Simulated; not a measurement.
# CH3AlBrCl: single point in a Gaussian basis in Python

Wanted for CH3AlBrCl: a single point in a Gaussian basis. SMILES: [CH3][Al]([Cl])[Br].

All numbers are computed with the Python package of the program. Level of theory: PBE0/6-31G*.

## 1. The system

Bond lengths: C1–Al2 1.941 Å, Al2–Cl3 2.179 Å, Al2–Br4 2.316 Å, C1–H5 1.170 Å, C1–H6 1.132 Å, C1–H7 1.116 Å. Angles: C1–Al2–Cl3 118.9°, C1–Al2–Br4 121.9°, Cl3–Al2–Br4 119.2°, Al2–C1–H5 109.6°, Al2–C1–H6 112.8°, Al2–C1–H7 113.2°, H5–C1–H6 105.3°, H5–C1–H7 107.1°, H6–C1–H7 108.4°.

No structure file is read: the coordinates are typed or built in the script.

## 2. The code

energy.py reads:

```python
"""Single point of CH3AlBrCl in a Gaussian basis."""

import json
import logging
import sys

import dft as az

logging.basicConfig(stream=sys.stdout, format="%(levelname)s:%(name)s:%(message)s")
logger = logging.getLogger("run")
logger.setLevel(logging.INFO)

GEOMETRY = """
C    -0.08420    0.95800   -0.09620
Al    0.13910   -0.95870    0.11620
Cl    1.82740   -1.69940    1.27830
Br   -1.29890   -2.47700   -0.88010
H    -1.03640    1.17290   -0.74110
H    -0.26340    1.48980    0.88650
H     0.77770    1.44630   -0.60940
"""

system = az.Crystal.molecule()
for line in GEOMETRY.strip().splitlines():
    symbol, *xyz = line.split()
    system = system.atom(symbol, [float(v) for v in xyz])

setup = system.calculation().basis(gaussian="6-31G*").functional("PBE0")
result = setup.run()
r = result.report

logger.info(f"E = {r['free_energy_ev']:.6f} eV = {r['free_energy_ev'] / 27.211386246:.7f} Ha")
print("converged:", r["converged"], " doubts:", r["published_state_doubts"] or "none")

state = r["mean_field"]["state"]
logger.info(f"mean field: {state['energy']['hartree']:.7f} Ha, <S^2> = {abs(state['spin_squared']):.4f}, stability: {state.get('stability', {}).get('kind')}")
with open("ch3albrcl.json", "w") as handle:
    json.dump({k: r[k] for k in ("free_energy_ev", "reference_energy_ev", "n_occupied", "n_virtual")}, handle, indent=1)
```

## 3. Running it

The run is started by

```bash
$ python energy.py
```

Standard output:

```text
INFO:run:E = -90230.091132 eV = -3315.8946889 Ha
converged: True  doubts: none
INFO:run:mean field: -3315.8946889 Ha, <S^2> = 0.0000, stability: minimum
```

It took 4.3 s on 1 thread of Arm Neoverse V1, shared host; peak memory 0.25 GiB.

File ch3albrcl.json afterwards:

```json
{
 "free_energy_ev": -90230.09113192424,
 "reference_energy_ev": -90230.09113192424,
 "n_occupied": [
  37,
  37
 ],
 "n_virtual": [
  57,
  57
 ]
}
```

Lines on the test bed's own set-up are left out of the output.

## 4. Size and end state of the run

The report of the run holds:

```csv
item,value
SCF cycles in all,16
orbitals,94
total energy (eV),-90230.09113
```

## 5. Again, from the shell

The engine's input of that run, saved to a file, gives the whole log.

input.yaml reads:

```yaml
crystal:
  periodic: [false, false, false]
  atoms:
    - { symbol: C, position_ang: [-0.0842, 0.958, -0.0962] }
    - { symbol: Al, position_ang: [0.1391, -0.9587, 0.1162] }
    - { symbol: Cl, position_ang: [1.8274, -1.6994, 1.2783] }
    - { symbol: Br, position_ang: [-1.2989, -2.477, -0.8801] }
    - { symbol: H, position_ang: [-1.0364, 1.1729, -0.7411] }
    - { symbol: H, position_ang: [-0.2634, 1.4898, 0.8865] }
    - { symbol: H, position_ang: [0.7777, 1.4463, -0.6094] }
basis:
  gaussian: { orbitals: "6-31G*" }
hamiltonian:
  xc: pbe0
```

The run is started by

```bash
$ dft run input.yaml --threads 1 --pin off --max-ram 4096MiB --backend cpu --events-out ev --progress --plain --runs-dir out
```

Standard output:

```text
Warning: RAYON_NUM_THREADS=1 ignored (pool sized by the plan → 1); use --threads N
Engine: dft, aarch64-unknown-linux-gnu
Functional definition: PBE0
  parameter a = 0.25
  parameter kappa = 0.804
  parameter beta = 0.06672455060314922
  exchange = (1 - a)*pbe_x(kappa = kappa, mu = beta*pi^2/3) + a*exact_x
  correlation = pbe_c(beta = beta)
898 factors; integrals over basis functions are off by at most 8.6e-4 eV
mean field evaluation 1: about -90226.1458 eV, gradient 4.0e1 eV
mean field evaluation 2: about -90224.5763 eV, gradient 4.4e1 eV
mean field evaluation 4: about -90230.0348 eV, gradient 1.6e0 eV
mean field evaluation 8: about -90230.0911 eV, gradient 5.1e-2 eV
mean field evaluation 16: about -90230.0911 eV, gradient 4.5e-5 eV
mean field -90230.09110485 eV, -3315.8946879508 hartree, gradient 4.5e-5 eV, S^2 0.000000; 0 other end points of the search recorded, 0 dependent functions left out
reference -90230.09113192 eV, -3315.8946889458 hartree; 37, 37 occupied and 57, 57 virtual orbitals, 898 factors
Total energy: -90230.09113192 eV, -3315.8946889458 hartree
```

Wall time 3.8 s (1 thread of Arm Neoverse V1, shared host); peak memory 0.19 GiB.

Script and command line differ by 0.000 meV in the energy.

## 6. What came out

| quantity | value |
| --- | --- |
| total energy | -90230.0911 eV |

What this shows: The run converged in 16 cycles with 94 orbitals. The geometry is a force-field or estimated start, not a minimum of this method, and the basis set is short of its limit.
